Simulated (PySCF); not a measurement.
# Ce(Cp)(COT): forces at shaken geometries

How stiff is Ce(Cp)(COT)? Its atoms are displaced at random by several amounts. The structure is generated, not taken from experiment.

Program: PySCF 2.14.0. Level of theory: r2SCAN, Ce lcecp-1-SVP with ECP47, C def2-SVP, H def2-SVP; scalar-relativistic core potentials, no spin–orbit coupling. These are calculated values, not measurements.

4 further runs of the same task are left out: 2 for a known fault of the program, 2 that didn't finish. Runs told in other sessions of the task aren't counted.

## 1. The starting structure

27 atoms, charge 0, spin multiplicity 1.

Bond lengths: Ce1–C2 2.827 Å, Ce1–C3 2.827 Å, Ce1–C4 2.826 Å, Ce1–C5 2.826 Å, Ce1–C6 2.827 Å, Ce1–C12 2.701 Å, Ce1–C13 2.701 Å, Ce1–C14 2.701 Å, Ce1–C15 2.701 Å, Ce1–C16 2.701 Å, Ce1–C17 2.701 Å, Ce1–C18 2.701 Å, Ce1–C19 2.701 Å, C2–C3 1.421 Å, C2–C6 1.421 Å, C2–H7 1.093 Å, C3–C4 1.421 Å, C3–H8 1.093 Å and more. Angles: C2–Ce1–C3 29.1°, C2–Ce1–C4 48.0°, C2–Ce1–C5 48.0°, C2–Ce1–C6 29.1°, C2–Ce1–C12 111.3°, C2–Ce1–C13 116.7°, C2–Ce1–C14 131.1°, C2–Ce1–C15 149.8°, C2–Ce1–C16 161.9°, C2–Ce1–C17 149.8°, C2–Ce1–C18 131.1°, C2–Ce1–C19 116.7°, C3–Ce1–C4 29.1°, C3–Ce1–C5 48.0°, C3–Ce1–C6 48.0°, C3–Ce1–C12 124.5°, C3–Ce1–C13 142.2°, C3–Ce1–C14 159.4° and more.

Geometry (Å):

```
Ce    0.00058    0.00000    0.07557
C     1.20880    0.00000    2.63103
C     0.37326    1.14989    2.63057
C    -0.97843    0.71066    2.63000
C    -0.97843   -0.71066    2.63000
C     0.37326   -1.14989    2.63057
H     2.30089    0.00000    2.66579
H     0.71076    2.18853    2.66526
H    -1.86193    1.35263    2.66379
H    -1.86193   -1.35263    2.66379
H     0.71076   -2.18853    2.66526
C     1.85658    0.00000   -1.88702
C     1.31292   -1.31281   -1.88690
C     0.00015   -1.85646   -1.88634
C    -1.31268   -1.31281   -1.88580
C    -1.85631    0.00000   -1.88570
C    -1.31268    1.31281   -1.88580
C     0.00015    1.85646   -1.88634
C     1.31292    1.31281   -1.88690
H     2.95027    0.00000   -1.82734
H     2.08629   -2.08613   -1.82697
H     0.00018   -2.95011   -1.82601
H    -2.08597   -2.08613   -1.82516
H    -2.94993    0.00000   -1.82482
H    -2.08597    2.08613   -1.82516
H     0.00018    2.95011   -1.82601
H     2.08629    2.08613   -1.82697
```

Formal oxidation states: Ce +3. Ligands: Cp is cyclopentadienyl, COT is cyclooctatetraene. Each metal's 1 4f electrons lie in its core potential, so multiplicities, spins and levels count the valence alone. An earlier session relaxed this geometry at r2SCAN, Ce lcecp-1-SVP with ECP47, C def2-SVP, H def2-SVP (singlet, point group Cs).

Its energy there is -534.870396 Eh.

## 2. Atoms moved at random, σ = 0.03 Å

Input file run.py (the lines that set the calculation):

```python
mol = gto.M(atom='''
Ce    -0.08339    -0.01465     0.13145
C      1.20850    -0.03643     2.63001
C      0.32967     1.17054     2.64909
C     -0.93353     0.70973     2.63616
C     -0.99630    -0.71848     2.60815
C      0.41307    -1.14359     2.60231
H      2.33248     0.03113     2.63883
H      0.74969     2.15342     2.70177
H     -1.84752     1.29924     2.63190
H     -1.86695    -1.36677     2.64474
H      0.74421    -2.20385     2.70814
C      1.84433    -0.01315    -1.89307
C      1.28149    -1.26311    -1.91199
C     -0.01939    -1.86015    -1.87784
C     -1.31964    -1.29357    -1.90186
C     -1.83112     0.05436    -1.89425
C     -1.25455     1.31827    -1.88089
C      0.01883     1.85468    -1.90837
C      1.24381     1.32499    -1.85595
H      2.99581     0.04085    -1.81515
H      2.06443    -2.04316    -1.85562
H     -0.00705    -2.96391    -1.84329
H     -2.05480    -2.11163    -1.82777
H     -2.92087    -0.01332    -1.79322
H     -2.11229     2.08276    -1.79371
H     -0.04828     2.91893    -1.87190
H      2.06938     2.08687    -1.80530''',
    basis={'Ce': 'lcecp-1-SVP', 'C': 'def2-SVP', 'H': 'def2-SVP'},
    ecp={'Ce': 'lcecp-1-SVP'},
    charge=0, spin=0)
mf = dft.RKS(mol, xc='R2SCAN')
mf.grids.atom_grid = (50, 194)  # f atoms: unpruned, at least (60, 302)
mf = mf.density_fit()  # fitting sets: Ce AutoAux, C def2-universal-JKFIT, H def2-universal-JKFIT
mf.conv_tol = 1e-08; mf.max_cycle = 55
mf.kernel(dm0)  # dm0: the density of the relaxed state
```

Launch:

```
> OMP_NUM_THREADS=8 python run.py
```

Standard output:

```text
init E= -534.833799165185
  HOMO = -0.192667604610374  LUMO = -0.0772877411403634  gap/eV = 3.13965
cycle= 1 E= -534.826283089818  delta_E= 0.00752  |g|= 0.144  |ddm|= 0.796
  HOMO = -0.167602148403203  LUMO = -0.0539644230516885  gap/eV = 3.09224
cycle= 2 E= -534.808758242818  delta_E= 0.0175  |g|= 0.285  |ddm|= 0.761
  HOMO = -0.170292780788014  LUMO = -0.0571353737617724  gap/eV = 3.07917
cycle= 3 E= -534.831694430033  delta_E= -0.0229  |g|= 0.0484  |ddm|= 0.542
  HOMO = -0.171895055881482  LUMO = -0.0579670104557053  gap/eV = 3.10014
cycle= 4 E= -534.832318136553  delta_E= -0.000624  |g|= 0.0165  |ddm|= 0.108
  HOMO = -0.172114362156552  LUMO = -0.0580333489546039  gap/eV = 3.10430
cycle= 5 E= -534.832392980534  delta_E= -7.48e-05  |g|= 0.00341  |ddm|= 0.0278
  HOMO = -0.17207714348881  LUMO = -0.0580431508020389  gap/eV = 3.10302
cycle= 6 E= -534.832395600326  delta_E= -2.62e-06  |g|= 0.00141  |ddm|= 0.00607
  HOMO = -0.172111781418263  LUMO = -0.0580649803296325  gap/eV = 3.10337
cycle= 7 E= -534.832396088585  delta_E= -4.88e-07  |g|= 0.000495  |ddm|= 0.0029
  HOMO = -0.172118516666137  LUMO = -0.0580759954683998  gap/eV = 3.10326
cycle= 8 E= -534.832396152403  delta_E= -6.38e-08  |g|= 0.000197  |ddm|= 0.0013
  HOMO = -0.172119728763747  LUMO = -0.0580763774296038  gap/eV = 3.10328
cycle= 9 E= -534.832396162895  delta_E= -1.05e-08  |g|= 5.52e-05  |ddm|= 0.000364
  HOMO = -0.172119423365661  LUMO = -0.058074072190502  gap/eV = 3.10333
cycle= 10 E= -534.83239616367  delta_E= -7.75e-10  |g|= 2e-05  |ddm|= 0.000102
  HOMO = -0.172119472698389  LUMO = -0.0580766623476201  gap/eV = 3.10326
Extra cycle  E= -534.832396163222  delta_E= 4.48e-10  |g|= 4.24e-05  |ddm|= 0.000102
converged SCF energy = -534.832396163222
```

It took 26 s on 8 threads of Arm Neoverse V1, shared host.

Read off: E = -534.832396 Eh (+1.034 eV from the relaxed state), HOMO -4.68 eV, LUMO -1.58 eV, Mulliken charge on Ce1 +0.80 e, largest force component 5.372 eV/Å. 

```
atom      Fx      Fy  Fz (eV/Å)
 Ce1   0.567   0.062     -1.102
  C2   1.302   3.181      0.025
  C3   4.009  -1.734     -0.125
  C4  -3.796  -0.987      0.236
  C5   2.181   0.077      0.021
  C6  -2.191  -2.270      0.623
  H7  -1.062  -0.249      0.047
  H8  -0.075   0.880     -0.009
  H9  -0.146   0.366      0.083
 H10  -0.184  -0.004      0.021
 H11  -0.161   0.695     -0.291
 C12   0.932   3.025      0.425
 C13   0.076  -2.695      0.286
 C14   0.354   0.540     -0.200
 C15  -0.005  -0.007      0.196
 C16  -0.375  -2.845      0.060
 C17  -3.291   1.337      0.071
 C18  -2.306   0.950      0.155
 C19   5.372  -1.516     -0.047
 H20  -1.800  -0.237     -0.152
 H21  -0.232   0.101     -0.031
 H22   0.049   0.377      0.008
 H23  -0.286   0.539     -0.064
 H24  -0.012   0.509     -0.113
 H25   1.443  -0.709     -0.192
 H26   0.331   1.108      0.074
 H27  -0.695  -0.494     -0.007
```

## 3. Atoms moved at random, σ = 0.03 Å

Input file run.py (the lines that set the calculation):

```python
mol = gto.M(atom='''
Ce    -0.04891     0.00305     0.05129
C      1.19015     0.04525     2.63587
C      0.32294     1.13070     2.65471
C     -0.98073     0.68667     2.66229
C     -0.93053    -0.67401     2.65917
C      0.39637    -1.12962     2.59494
H      2.34317     0.01058     2.57976
H      0.67529     2.22819     2.72521
H     -1.89400     1.34085     2.65824
H     -1.92456    -1.34528     2.64118
H      0.69405    -2.18659     2.66227
C      1.88914     0.01385    -1.93650
C      1.31808    -1.31877    -1.88026
C     -0.02659    -1.84081    -1.88678
C     -1.30389    -1.31792    -1.86444
C     -1.83538     0.01146    -1.91824
C     -1.25035     1.33828    -1.93528
C     -0.01172     1.87404    -1.84586
C      1.28907     1.31726    -1.91838
H      2.96447    -0.07307    -1.77482
H      2.11629    -2.07489    -1.80564
H      0.00671    -3.02717    -1.81594
H     -2.08496    -2.09546    -1.81403
H     -2.91955    -0.02502    -1.85577
H     -2.09081     2.06662    -1.76674
H     -0.00916     2.99545    -1.83982
H      2.10538     2.04634    -1.81404''',
    basis={'Ce': 'lcecp-1-SVP', 'C': 'def2-SVP', 'H': 'def2-SVP'},
    ecp={'Ce': 'lcecp-1-SVP'},
    charge=0, spin=0)
mf = dft.RKS(mol, xc='R2SCAN')
mf.grids.atom_grid = (50, 194)  # f atoms: unpruned, at least (60, 302)
mf = mf.density_fit()  # fitting sets: Ce AutoAux, C def2-universal-JKFIT, H def2-universal-JKFIT
mf.conv_tol = 1e-08; mf.max_cycle = 55
mf.kernel(dm0)  # dm0: the density of the relaxed state
```

Launch:

```
> OMP_NUM_THREADS=8 python run.py
```

Standard output:

```text
init E= -534.754790312548
  HOMO = -0.227464230958498  LUMO = -0.101223033606448  gap/eV = 3.43520
cycle= 1 E= -534.825641837354  delta_E= -0.0709  |g|= 0.126  |ddm|= 0.735
  HOMO = -0.180366180992456  LUMO = -0.0510076406531486  gap/eV = 3.52003
cycle= 2 E= -534.814804427458  delta_E= 0.0108  |g|= 0.231  |ddm|= 0.601
  HOMO = -0.184297348918697  LUMO = -0.0563220217349247  gap/eV = 3.48239
cycle= 3 E= -534.830022441825  delta_E= -0.0152  |g|= 0.0525  |ddm|= 0.435
  HOMO = -0.186115687435119  LUMO = -0.0582472040294277  gap/eV = 3.47948
cycle= 4 E= -534.830772555589  delta_E= -0.00075  |g|= 0.018  |ddm|= 0.116
  HOMO = -0.186000283083777  LUMO = -0.0579825770616154  gap/eV = 3.48354
cycle= 5 E= -534.83086238574  delta_E= -8.98e-05  |g|= 0.00276  |ddm|= 0.0298
  HOMO = -0.185874824403039  LUMO = -0.0579575763829396  gap/eV = 3.48081
cycle= 6 E= -534.830863729788  delta_E= -1.34e-06  |g|= 0.00168  |ddm|= 0.00607
  HOMO = -0.185983728749388  LUMO = -0.0580366424684353  gap/eV = 3.48162
cycle= 7 E= -534.830864477803  delta_E= -7.48e-07  |g|= 0.000326  |ddm|= 0.00259
  HOMO = -0.186004299395149  LUMO = -0.0580607973324163  gap/eV = 3.48152
cycle= 8 E= -534.830864499224  delta_E= -2.14e-08  |g|= 0.000167  |ddm|= 0.000799
  HOMO = -0.185998614102759  LUMO = -0.0580522006700797  gap/eV = 3.48160
cycle= 9 E= -534.830864506261  delta_E= -7.04e-09  |g|= 7.04e-05  |ddm|= 0.000372
  HOMO = -0.185998541208728  LUMO = -0.0580525021327762  gap/eV = 3.48159
Extra cycle  E= -534.830864498362  delta_E= 7.9e-09  |g|= 0.000172  |ddm|= 0.000446
converged SCF energy = -534.830864498362
```

Run time: 25 s. Hardware: 8 threads of Arm Neoverse V1, shared host.

Read off: E = -534.830864 Eh (+1.076 eV from the relaxed state), HOMO -5.06 eV, LUMO -1.58 eV, Mulliken charge on Ce1 +0.78 e, largest force component 4.547 eV/Å. 

```
atom      Fx      Fy  Fz (eV/Å)
 Ce1   0.508   0.070      0.496
  C2   2.866  -1.398     -0.488
  C3   2.341   4.032      0.093
  C4  -2.333   2.420     -0.098
  C5  -3.847  -4.235     -0.435
  C6   0.124  -0.592      0.371
  H7  -1.802   0.401      0.260
  H8  -0.623  -1.652     -0.184
  H9   0.773  -0.656      0.147
 H10   2.336   1.280      0.131
 H11   0.136   0.351     -0.118
 C12  -1.854  -1.001      0.562
 C13  -0.137   0.721     -0.178
 C14   2.436  -3.094      0.186
 C15  -1.451   0.559     -0.514
 C16   0.836   0.052      0.067
 C17  -4.547  -1.415      0.580
 C18   2.429   1.832     -0.732
 C19   1.794  -0.428      0.430
 H20   0.199   0.605     -0.222
 H21  -0.401  -0.032     -0.012
 H22  -0.179   2.393     -0.089
 H23   0.124   0.275      0.023
 H24  -0.278   0.384     -0.024
 H25   0.758  -0.302     -0.394
 H26   0.104  -0.843      0.209
 H27  -0.314   0.275     -0.067
```

## 4. Atoms moved at random, σ = 0.06 Å

Input file run.py (the lines that set the calculation):

```python
mol = gto.M(atom='''
Ce     0.02656     0.05957     0.08774
C      1.28360    -0.01236     2.60244
C      0.23962     1.15435     2.79644
C     -1.00520     0.61105     2.58425
C     -0.97345    -0.70326     2.68156
C      0.38357    -1.20535     2.65363
H      2.18767    -0.02220     2.65518
H      0.78749     2.08546     2.63810
H     -1.85079     1.39614     2.57990
H     -1.93115    -1.35466     2.63531
H      0.69137    -2.07661     2.66202
C      1.85106     0.09175    -1.80724
C      1.33289    -1.33254    -1.92601
C      0.02656    -1.73951    -1.79924
C     -1.30168    -1.28447    -1.79424
C     -1.85998    -0.02463    -1.95619
C     -1.35828     1.32246    -1.90834
C     -0.00682     1.94788    -1.91083
C      1.36045     1.16442    -1.93088
H      2.93036     0.02207    -1.77513
H      2.01874    -2.13479    -1.75930
H      0.12081    -2.95091    -1.84149
H     -2.01388    -2.06278    -1.83466
H     -3.01641     0.00698    -1.85071
H     -2.07496     1.98372    -1.91898
H     -0.01216     2.95765    -1.85598
H      2.16397     2.10057    -1.85497''',
    basis={'Ce': 'lcecp-1-SVP', 'C': 'def2-SVP', 'H': 'def2-SVP'},
    ecp={'Ce': 'lcecp-1-SVP'},
    charge=0, spin=0)
mf = dft.RKS(mol, xc='R2SCAN')
mf.grids.atom_grid = (50, 194)  # f atoms: unpruned, at least (60, 302)
mf = mf.density_fit()  # fitting sets: Ce AutoAux, C def2-universal-JKFIT, H def2-universal-JKFIT
mf.conv_tol = 1e-08; mf.max_cycle = 55
mf.kernel(dm0)  # dm0: the density of the relaxed state
```

Launch:

```
> OMP_NUM_THREADS=8 python run.py
```

Standard output:

```text
init E= -534.649099505678
  HOMO = -0.216241283846264  LUMO = -0.101356899190181  gap/eV = 3.12616
cycle= 1 E= -534.580494523164  delta_E= 0.0686  |g|= 0.35  |ddm|= 1.78
  HOMO = -0.146385885294135  LUMO = -0.0546271469075332  gap/eV = 2.49688
cycle= 2 E= -534.465012337284  delta_E= 0.115  |g|= 0.706  |ddm|= 1.76
  HOMO = -0.164447458951315  LUMO = -0.0545360608751366  gap/eV = 2.99084
cycle= 3 E= -534.612957288313  delta_E= -0.148  |g|= 0.121  |ddm|= 1.29
  HOMO = -0.170252257966732  LUMO = -0.0618161575319878  gap/eV = 2.95070
cycle= 4 E= -534.616645242038  delta_E= -0.00369  |g|= 0.0457  |ddm|= 0.262
  HOMO = -0.169663669485546  LUMO = -0.0612027687638861  gap/eV = 2.95137
cycle= 5 E= -534.617175379718  delta_E= -0.00053  |g|= 0.0181  |ddm|= 0.0943
  HOMO = -0.169301515090515  LUMO = -0.0605617618349559  gap/eV = 2.95896
cycle= 6 E= -534.617269834056  delta_E= -9.45e-05  |g|= 0.00565  |ddm|= 0.0406
  HOMO = -0.169459117617176  LUMO = -0.0607494300301408  gap/eV = 2.95814
cycle= 7 E= -534.617278328274  delta_E= -8.49e-06  |g|= 0.00226  |ddm|= 0.0115
  HOMO = -0.169481554632243  LUMO = -0.0608123753587524  gap/eV = 2.95704
cycle= 8 E= -534.617279747586  delta_E= -1.42e-06  |g|= 0.000428  |ddm|= 0.00381
  HOMO = -0.169485739626714  LUMO = -0.060805164276541  gap/eV = 2.95735
cycle= 9 E= -534.617279790105  delta_E= -4.25e-08  |g|= 0.000223  |ddm|= 0.00115
  HOMO = -0.169485492905643  LUMO = -0.0608062137945318  gap/eV = 2.95731
cycle= 10 E= -534.617279803569  delta_E= -1.35e-08  |g|= 7.04e-05  |ddm|= 0.000455
  HOMO = -0.169484281798166  LUMO = -0.0608051632712137  gap/eV = 2.95731
cycle= 11 E= -534.617279804835  delta_E= -1.27e-09  |g|= 2.57e-05  |ddm|= 0.000125
  HOMO = -0.169485753765873  LUMO = -0.0608066637706823  gap/eV = 2.95731
Extra cycle  E= -534.617279804142  delta_E= 6.93e-10  |g|= 5.48e-05  |ddm|= 0.000121
converged SCF energy = -534.617279804142
```

Run time: 28 s. Hardware: 8 threads of Arm Neoverse V1, shared host.

Read off: E = -534.617280 Eh (+6.888 eV from the relaxed state), HOMO -4.61 eV, LUMO -1.65 eV, Mulliken charge on Ce1 +0.82 e, largest force component 20.874 eV/Å. 

```
atom       Fx       Fy  Fz (eV/Å)
 Ce1   -0.341    0.248      0.385
  C2  -16.498   -0.083      0.708
  C3    6.485   -2.196     -2.238
  C4   -2.319    7.139      1.024
  C5   -1.072   -7.042     -0.773
  C6   -2.315   11.603     -0.406
  H7   11.601    0.143      0.790
  H8   -1.122    0.902      0.300
  H9    0.583   -1.788     -0.010
 H10    1.651    0.832      0.169
 H11    2.930   -9.438      0.163
 C12    6.275  -17.456      0.148
 C13    0.427    3.853      1.300
 C14   -0.292   -5.163     -1.057
 C15    0.960    0.077     -0.612
 C16   -1.947    2.647      1.061
 C17    5.849   -3.567     -0.382
 C18    0.210   -8.003      0.082
 C19   -6.988   20.874     -0.931
 H20    0.583    0.065      0.167
 H21    1.063   -0.281     -0.082
 H22   -0.921    2.607      0.409
 H23   -0.933   -1.148      0.232
 H24    1.765   -0.272     -0.314
 H25   -4.306    4.083      0.039
 H26    0.479    3.542      0.047
 H27   -1.808   -2.180     -0.222
```

## 5. Results

| σ (Å) | energy rise (eV) | harmonic estimate −½ F·u (eV) | largest force component (eV/Å) |
| --- | --- | --- | --- |
| 0.03 | 1.034 | 1.050 | 5.37 |
| 0.03 | 1.076 | 1.052 | 4.55 |
| 0.06 | 6.888 | 7.412 | 20.87 |

Every displacement raises the energy. For a harmonic well the rise equals −½ F·u; the two differ by at most 8 % here (a move with σ = 0.06 Å), from anharmonicity, the grid and the small forces left at the relaxed point. The bases are small and lack diffuse functions. Spin–orbit coupling is left out. The core potential fixes the 4f count, so no charge can pass from the ligands into that shell.
